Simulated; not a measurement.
# Li2HfGeSe4 (element-swapped structure): how the settings move a single-point run

Question: which choices in the input matter for Li2HfGeSe4 (element-swapped structure)?

Program: an electronic-structure code. Level of theory: reference: DFT r2SCAN, plane waves, PAW, scalar-relativistic, no spin polarisation. These are calculated values, not measurements.

## (1) Starting point

Symmetry: P1, No. 1, triclinic system. The conventional cell has a = 6.007 Å, b = 6.044 Å, c = 6.071 Å, α = 114.19°, β = 100.49°, γ = 113.69°. Hf (site symmetry 1) is surrounded by 7 Se at 2.78 to 3.24 Å. Around Ge (site symmetry 1) lie 4 Se at 2.18 to 2.60 Å. Se (site symmetry 1) is surrounded by 2 Li at 2.14 to 2.76 Å and 1 Ge at 2.33 Å. Se (site symmetry 1) has 1 Ge at 2.18 Å and 2 Li at 2.26 to 2.62 Å and 1 Hf at 2.97 Å as nearest neighbours. Se (site symmetry 1) is surrounded by 2 Li at 2.40 to 2.63 Å and 1 Ge at 2.60 Å and 2 Hf at 3.03 to 3.13 Å. Se (site symmetry 1) has 2 Li at 2.31 to 2.56 Å and 1 Ge at 2.39 Å and 1 Hf at 2.78 Å as nearest neighbours. Li (site symmetry 1) is surrounded by 4 Se at 2.26 to 2.76 Å. Around Li (site symmetry 1) lie 4 Se at 2.14 to 2.63 Å.

As a file:

```xyz
8
Lattice="-3.3031 3.2921 3.8872 3.2577 -3.2782 3.8369 3.3230 3.2982 -3.8754" Properties=species:S:1:pos:R:3 pbc="T T T"
Hf    3.1131    3.3368    3.7078
Ge    3.0591    3.4778   -0.2521
Se    2.2496    1.7781    1.1128
Se   -1.2966    1.4664    2.2001
Se    1.3529    1.3095    5.3241
Se    1.3539   -1.3206    2.7092
Li    0.0491    3.2532    1.8743
Li    3.0965    0.0413    2.0416
```

## (2) The reference run

input.yaml

```yaml
crystal:
  lattice:
    - [-3.30306465, 3.29205367, 3.8871788]
    - [3.2577256, -3.27824634, 3.83688026]
    - [3.32300769, 3.29818839, -3.87543653]
  atoms:
    - { symbol: Hf, position: [0.985523, 0.956491, 0.97873] }
    - { symbol: Ge, position: [0.495258, 0.431921, 0.989426] }
    - { symbol: Se, position: [0.413846, 0.487412, 0.610508] }
    - { symbol: Se, position: [0.506028, 0.087766, 0.026759] }
    - { symbol: Se, position: [0.886659, 0.899779, 0.406379] }
    - { symbol: Se, position: [0.150348, 0.560879, 0.007032] }
    - { symbol: Li, position: [0.735059, 0.24957, 0.500743] }
    - { symbol: Li, position: [0.27095, 0.739046, 0.476647] }
kpoints:
  mp_grid: { grid: [4, 4, 4], shift: [0.0, 0.0, 0.5] }
magnetization:
  spin_polarized: false
scf:
  occupations: { method: fermi_dirac, width: 0.1232 }
hamiltonian:
  pseudopotentials: { kind: paw }
  xc: r2scan
basis:
  ecutwfc: 500
output:
  forces: true
  stress: true
  eigenvalues: true
```

Run with:

```sh
$ dft run input.yaml --threads 1 --pin off --max-ram 2560MiB --backend cpu --events-out ev --progress --plain --runs-dir out
```

Standard output, shortened:

```text
Warning: RAYON_NUM_THREADS=1 ignored (pool sized by the plan → 1); use --threads N
band count auto-derived: 67 (N_el = 110.0; filled up to band 55; 66 by the electrons, moments and atoms)
[...]
Pseudopotentials: kind: paw
Pseudopotential: Hf, paw, valence charge 26, recommended cutoff 500 eV (meta_gga), Hf.paw
Pseudopotential: Ge, paw, valence charge 14, recommended cutoff 500 eV (meta_gga), Ge.paw
Pseudopotential: Se, paw, valence charge 16, recommended cutoff 500 eV (meta_gga), Se.paw
Pseudopotential: Li, paw, valence charge 3, recommended cutoff 500 eV (meta_gga), Li.paw
Functional definition: r2SCAN
[...]
Crystal: 8 atoms, lattice volume = 167.483 Å³
Basis set: ecut = 500 eV, 4225 PW (Γ), exchange–correlation on 180×180×180 points (64 copies of the dense FFT grid, shifted against one another)
Bands: 67, of which v1, the nominal top of the filled ones, is band 55 counted from 1 (54 counted from 0)
Symmetry: 1 space group operations
Space group: P1 (ITA 1), of the structure as read, at distance tolerance 5.5e-5 Å
k-points: 32 of 64 (time reversal used)
[...]
SCF iter   1: F=—  HF=-42362.175210 eV  |F-HF|=—  |Δ(HF+E_count)|=         —  Δρ=7.05e-3  dr2=2.00e-1  dr2_τ=7.72e-2  ethr=1.77e-3  ⟨swp⟩=6.1  Hψ=7373  notcnv=0
[...]
SCF iter   9: F=-42362.251008 eV  HF=-42362.251008 eV  |F-HF|=1.34e-8  |Δ(HF+E_count)|=   2.78e-7  Δρ=4.98e-6  dr2=5.64e-8  dr2_τ=1.50e-9  ethr=9.09e-11  ⟨swp⟩=5.6  Hψ=9124  notcnv=0
[...]
SCF converged after 9 iterations
Free energy (F): -42362.251008 eV
[...]
E sigma→0 (E₀):  -42362.128655 eV
Entropy (-TS):   -0.244705 eV (-30.588 meV/atom)
Fermi energy:    10.224656 eV
[...]
--- Forces (eV/Å), atoms counted from 1 ---
  atom   1  Hf    -0.31336459     0.71624036    -0.05578988
  atom   2  Ge     2.32966711    -0.73033812     2.18703295
  atom   3  Se    -2.86562326     0.82948895     0.76858317
  atom   4  Se    -1.49733520     0.35721631    -1.15058534
  atom   5  Se    -0.64146320     0.67709851    -0.74188038
  atom   6  Se     0.78085551    -1.29844659    -1.23705799
  atom   7  Li     0.91225540     0.48583079    -0.12984224
  atom   8  Li     1.29491932    -1.03712817     0.35951412
[...]
--- Stress (GPa, compression-positive) ---
        4.580456      -1.871738       1.568325
       -1.871742       5.095075      -5.252937
        1.568330      -5.252948       0.751990
  P = ⅓ Tr σ = 3.4758 GPa (34.758 kbar)
--- Band table (eV; the first three rows and the last of 32) ---
[...]
```

Wall time 40 s (1 thread of Intel Xeon 6975P-C (Granite Rapids), shared host); peak memory 0.99 GiB.

## (3) Variant: occupations.method tetrahedron, dispersion d4, ecutwfc 350 eV, width left out

Edit input.yaml of step 2 so:

```diff
@@ -19,3 +19,3 @@
 scf:
-  occupations: { method: fermi_dirac, width: 0.1232 }
+  occupations: { method: tetrahedron }
 hamiltonian:
@@ -23,4 +23,5 @@
   xc: r2scan
+  dispersion: d4
 basis:
-  ecutwfc: 500
+  ecutwfc: "350 eV"
 output:
```

Run with:

```sh
$ dft run input.yaml --threads 1 --pin off --max-ram 2560MiB --backend cpu --events-out ev --progress --plain --runs-dir out
```

Standard output, shortened:

```text
Warning: output.forces, output.stress, relax.cell or npt_langevin: where a Kohn–Sham band that disperses or a degenerate level is filled in part under the method tetrahedron, the forces or the stress that this run publishes need not agree with its energy (scf.occupations.method in the [...]
Warning: basis.ecutwfc = 350 eV is below the records' recommended 500 eV, and the density's cutoff is lower with it unless basis.ecutrho_ratio is high enough to keep the records' density cutoff: compare with a run at a higher cutoff
Warning: RAYON_NUM_THREADS=1 ignored (pool sized by the plan → 1); use --threads N
band count auto-derived: 67 (N_el = 110.0; filled up to band 55; 66 by the electrons, moments and atoms)
[...]
[... 6 set-up lines as earlier in the session ...]
[...]
SCF converged after 11 iterations
Stability not checked: this state was not tested for a lower state beside it, because cold or Methfessel-Paxton smearing, or corrected tetrahedra, fill the levels in a way that the test cannot read (fill_not_monotonic; see scf.lower_state_search)
Free energy (F): -42362.812897 eV
[...]
E sigma→0 (E₀):  -42362.812897 eV
Entropy (-TS):   -0.000077 eV (-0.010 meV/atom)
Fermi energy:    10.258705 eV
[...]
--- Forces (eV/Å), atoms counted from 1 ---
  atom   1  Hf    -0.39202912     0.76532901    -0.06924979
  atom   2  Ge     2.32489362    -0.72241014     2.18628756
  atom   3  Se    -2.89732530     0.80465375     0.82913200
  atom   4  Se    -1.49035563     0.37672216    -1.12335664
  atom   5  Se    -0.62434841     0.72214476    -0.76421308
  atom   6  Se     0.88562421    -1.39911559    -1.27783069
  atom   7  Li     0.91158899     0.49581238    -0.14038120
  atom   8  Li     1.28197901    -1.04310898     0.35957406
[...]
--- Stress (GPa, compression-positive) ---
        3.955291      -1.879417       1.476249
       -1.879420       4.364702      -5.282730
        1.476253      -5.282741      -0.148666
  P = ⅓ Tr σ = 2.7238 GPa (27.238 kbar)
--- Band table (eV; the first three rows and the last of 32) ---
[...]
```

Run time: 30 s. Hardware: 1 thread of Intel Xeon 6975P-C (Granite Rapids), shared host; peak memory 0.76 GiB.

The energy moves by -85.5 meV/atom, nearly all of it the dispersion term itself (-89.9 meV/atom); that offset belongs to the model and is no gain or loss of stability; the pressure goes from 3.5 to 2.7 GPa.

## (4) Variant: mp_grid.grid [2, 2, 2]

Edit input.yaml of step 2 so:

```diff
@@ -15,3 +15,3 @@
 kpoints:
-  mp_grid: { grid: [4, 4, 4], shift: [0.0, 0.0, 0.5] }
+  mp_grid: { grid: [2, 2, 2], shift: [0.0, 0.0, 0.5] }
 magnetization:
```

Run with:

```sh
$ dft run input.yaml --threads 1 --pin off --max-ram 2560MiB --backend cpu --events-out ev --progress --plain --runs-dir out
```

Standard output, shortened:

```text
Warning: RAYON_NUM_THREADS=1 ignored (pool sized by the plan → 1); use --threads N
band count auto-derived: 67 (N_el = 110.0; filled up to band 55; 66 by the electrons, moments and atoms)
[...]
[... 6 set-up lines as earlier in the session ...]
[...]
Crystal: 8 atoms, lattice volume = 167.483 Å³
Basis set: ecut = 500 eV, 4225 PW (Γ), exchange–correlation on 180×180×180 points (64 copies of the dense FFT grid, shifted against one another)
Bands: 67, of which v1, the nominal top of the filled ones, is band 55 counted from 1 (54 counted from 0)
[...]
SCF converged after 9 iterations
Free energy (F): -42362.281414 eV
[...]
E sigma→0 (E₀):  -42362.167836 eV
Entropy (-TS):   -0.227157 eV (-28.395 meV/atom)
Fermi energy:    10.255974 eV
[...]
--- Forces (eV/Å), atoms counted from 1 ---
  atom   1  Hf    -0.36232346     0.78623477    -0.69345402
  atom   2  Ge     2.41435284    -0.72189511     2.30530805
  atom   3  Se    -2.74308926     0.68274988     1.12596953
  atom   4  Se    -1.80163476     0.57678771    -1.35079856
  atom   5  Se    -0.60302213     0.59359242    -0.44225264
  atom   6  Se     0.88730116    -1.39868779    -1.12301288
  atom   7  Li     0.89907629     0.49289318    -0.14922091
  atom   8  Li     1.30921374    -1.01161727     0.32750453
[...]
--- Stress (GPa, compression-positive) ---
        4.754505      -1.638645       1.290988
       -1.638649       5.471196      -5.549686
        1.290992      -5.549697       0.890233
  P = ⅓ Tr σ = 3.7053 GPa (37.053 kbar)
--- Band table (eV) ---
[...]
```

Run time: 12 s. Hardware: 1 thread of Intel Xeon 6975P-C (Granite Rapids), shared host; peak memory 0.84 GiB.

Changing the k-point mesh moves the energy by -3.8 meV/atom, and a gap of 0.21 eV opens on the mesh and the largest force goes from 3.28 to 3.42 eV/Å. Sampling errors of the energy have no fixed sign. A gap read on a mesh depends on which points the mesh holds, and a coarse mesh shifts the density too. Cost: 12 s against 40 s. These settings are too coarse to quote as the system's properties.

## (5) Changed: mp_grid.shift [0.5, 0.5, 0.5], eigensolver.kind davidson, lower_state_search standard

Edit input.yaml of step 2 so:

```diff
@@ -15,3 +15,3 @@
 kpoints:
-  mp_grid: { grid: [4, 4, 4], shift: [0.0, 0.0, 0.5] }
+  mp_grid: { grid: [4, 4, 4], shift: [0.5, 0.5, 0.5] }
 magnetization:
@@ -20,2 +20,4 @@
   occupations: { method: fermi_dirac, width: 0.1232 }
+  eigensolver: { kind: davidson }
+  lower_state_search: standard
 hamiltonian:
@@ -29 +31,5 @@
   eigenvalues: true
+  write_density: true
+  write_potential: true
+  elf: true
+  volumetric_format: npy
```

Run with:

```sh
$ dft run input.yaml --threads 1 --pin off --max-ram 2560MiB --backend cpu --events-out ev --progress --plain --runs-dir out
```

Standard output, shortened:

```text
Warning: RAYON_NUM_THREADS=1 ignored (pool sized by the plan → 1); use --threads N
band count auto-derived: 67 (N_el = 110.0; filled up to band 55; 66 by the electrons, moments and atoms)
[...]
[... 6 set-up lines as earlier in the session ...]
[...]
Crystal: 8 atoms, lattice volume = 167.483 Å³
Basis set: ecut = 500 eV, 4225 PW (Γ), exchange–correlation on 180×180×180 points (64 copies of the dense FFT grid, shifted against one another)
Bands: 67, of which v1, the nominal top of the filled ones, is band 55 counted from 1 (54 counted from 0)
[...]
SCF converged after 9 iterations
Free energy (F): -42362.262736 eV
[...]
E sigma→0 (E₀):  -42362.143251 eV
Entropy (-TS):   -0.238970 eV (-29.871 meV/atom)
Fermi energy:    10.229820 eV
[...]
--- Forces (eV/Å), atoms counted from 1 ---
  atom   1  Hf    -0.27670402     0.67840776    -0.09624005
  atom   2  Ge     2.33173093    -0.74448062     2.19344827
  atom   3  Se    -2.85876567     0.84361558     0.76089891
  atom   4  Se    -1.52261848     0.39297943    -1.16409332
  atom   5  Se    -0.65135054     0.67399453    -0.73913817
  atom   6  Se     0.76637985    -1.29574824    -1.18575238
  atom   7  Li     0.91103450     0.48372209    -0.13134538
  atom   8  Li     1.30022942    -1.03246673     0.36223358
[...]
--- Stress (GPa, compression-positive) ---
        4.629487      -1.921143       1.536707
       -1.921147       5.083821      -5.241267
        1.536712      -5.241277       0.633142
  P = ⅓ Tr σ = 3.4488 GPa (34.488 kbar)
--- Band table (eV; the first three rows and the last of 32) ---
[...]
```

It took 69 s on 1 thread of Intel Xeon 6975P-C (Granite Rapids), shared host; peak memory 1 GiB.

Changing the k-point mesh, solver and search for lower states moves the energy by -1.5 meV/atom.

## (6) Variant: n_extra_bands 16

Edit input.yaml of step 2 so:

```diff
@@ -20,2 +20,3 @@
   occupations: { method: fermi_dirac, width: 0.1232 }
+  n_extra_bands: 16
 hamiltonian:
```

Run with:

```sh
$ dft run input.yaml --threads 1 --pin off --max-ram 2560MiB --backend cpu --events-out ev --progress --plain --runs-dir out
```

Standard output, shortened:

```text
Warning: RAYON_NUM_THREADS=1 ignored (pool sized by the plan → 1); use --threads N
scf.n_extra_bands = 16 over 55 filled bands (N_el = 110.0): the run solves 71 bands
[...]
[... 6 set-up lines as earlier in the session ...]
[...]
Crystal: 8 atoms, lattice volume = 167.483 Å³
Basis set: ecut = 500 eV, 4225 PW (Γ), exchange–correlation on 180×180×180 points (64 copies of the dense FFT grid, shifted against one another)
Bands: 71, of which v1, the nominal top of the filled ones, is band 55 counted from 1 (54 counted from 0)
[...]
SCF converged after 9 iterations
Free energy (F): -42362.251008 eV
[...]
E sigma→0 (E₀):  -42362.128655 eV
Entropy (-TS):   -0.244705 eV (-30.588 meV/atom)
Fermi energy:    10.224655 eV
[...]
--- Forces (eV/Å), atoms counted from 1 ---
  atom   1  Hf    -0.31336723     0.71624218    -0.05579371
  atom   2  Ge     2.32966602    -0.73033700     2.18703199
  atom   3  Se    -2.86562927     0.82948879     0.76858357
  atom   4  Se    -1.49733316     0.35721538    -1.15058247
  atom   5  Se    -0.64145809     0.67710268    -0.74187628
  atom   6  Se     0.78085634    -1.29844960    -1.23705786
  atom   7  Li     0.91225318     0.48583064    -0.12984176
  atom   8  Li     1.29491766    -1.03712752     0.35951233
[...]
--- Stress (GPa, compression-positive) ---
        4.580464      -1.871740       1.568327
       -1.871744       5.095088      -5.252935
        1.568331      -5.252945       0.752001
  P = ⅓ Tr σ = 3.4759 GPa (34.759 kbar)
--- Band table (eV; the first three rows and the last of 32) ---
[...]
```

Wall time 44 s (1 thread of Intel Xeon 6975P-C (Granite Rapids), shared host); peak memory 1 GiB.

Energy and cycle count are those of the reference, so the change (band count) left the result and the number of cycles as they were.

## (7) Comparison

| run | ending | energy change | pressure (GPa) | gap (eV) | force (eV/Å) | cycles | time |
| --- | --- | --- | --- | --- | --- | --- | --- |
| reference | converged | 0 | 3.5 | 0.00 | 3.28 | 9 | 40 s |
| 1: occupations.method tetrahedron, dispersion d4, ecutwfc 350 eV, width left out | converged | -85.5 meV/atom (σ→0) (offset of the dispersion model) | 2.7 | 0.00 | 3.27 | 11 | 30 s |
| 2: mp_grid.grid [2, 2, 2] | converged | -3.8 meV/atom | 3.7 | 0.21 | 3.42 | 9 | 12 s |
| 3: mp_grid.shift [0.5, 0.5, 0.5], eigensolver.kind davidson, lower_state_search standard | converged | -1.5 meV/atom | 3.4 | 0.00 | 3.29 | 9 | 69 s |
| 4: n_extra_bands 16 | converged | 0.0 meV/atom | 3.5 | 0.00 | 3.28 | 9 | 44 s |

Times don't compare one to one where runs were asked for different outputs or read a saved state (see the inputs); cycles may leave out searches for a lower state.

Residual by cycle in the longest SCF loop of each run; runs are numbered as in the table. The quantity is the density residual dr2, in eV.

| cycle | reference | run 1 | run 2 | run 3 | run 4 |
| --- | --- | --- | --- | --- | --- |
| 1 | 0.2 | 0.282 | 0.259 | 0.197 | 0.2 |
| 2 | 0.0625 | 0.0463 | 0.066 | 0.0587 | 0.0627 |
| 3 | 0.00815 | 0.00943 | 0.00873 | 0.00687 | 0.00819 |
| 4 | 0.00458 | 0.00165 | 0.00551 | 0.00422 | 0.00461 |
| 5 | 3.1e-4 | 4.5e-4 | 4.2e-4 | 2.9e-4 | 3.1e-4 |
| 6 | 7.0e-5 | 1.2e-4 | 9.3e-5 | 4.8e-5 | 7.1e-5 |
| 7 | 4.2e-6 | 2.2e-5 | 5.2e-6 | 2.8e-6 | 4.2e-6 |
| 8 | 5.8e-7 | 5.4e-6 | 6.7e-7 | 4.0e-7 | 5.6e-7 |
| 9 | 5.6e-8 | 8.3e-7 | 8.7e-8 | 3.0e-8 | 5.6e-8 |
| 10 | - | 1.4e-7 | - | - | - |
| 11 | - | 5.3e-8 | - | - | - |

What this shows: Of the converged runs whose energies compare with the reference's, «mp_grid.grid [2, 2, 2]» moves the energy most (-3.8 meV/atom). Run 1 ran under the cutoff that the potentials recommend, as the log warns, so basis error is mixed into its values.

The reference has limits of its own: its mesh is coarse for a cell with so small a gap or none; the cell is far from equilibrium (3 GPa, forces up to 3.3 eV/Å), so its values aren't those of the relaxed material; the structure is made up and not relaxed.
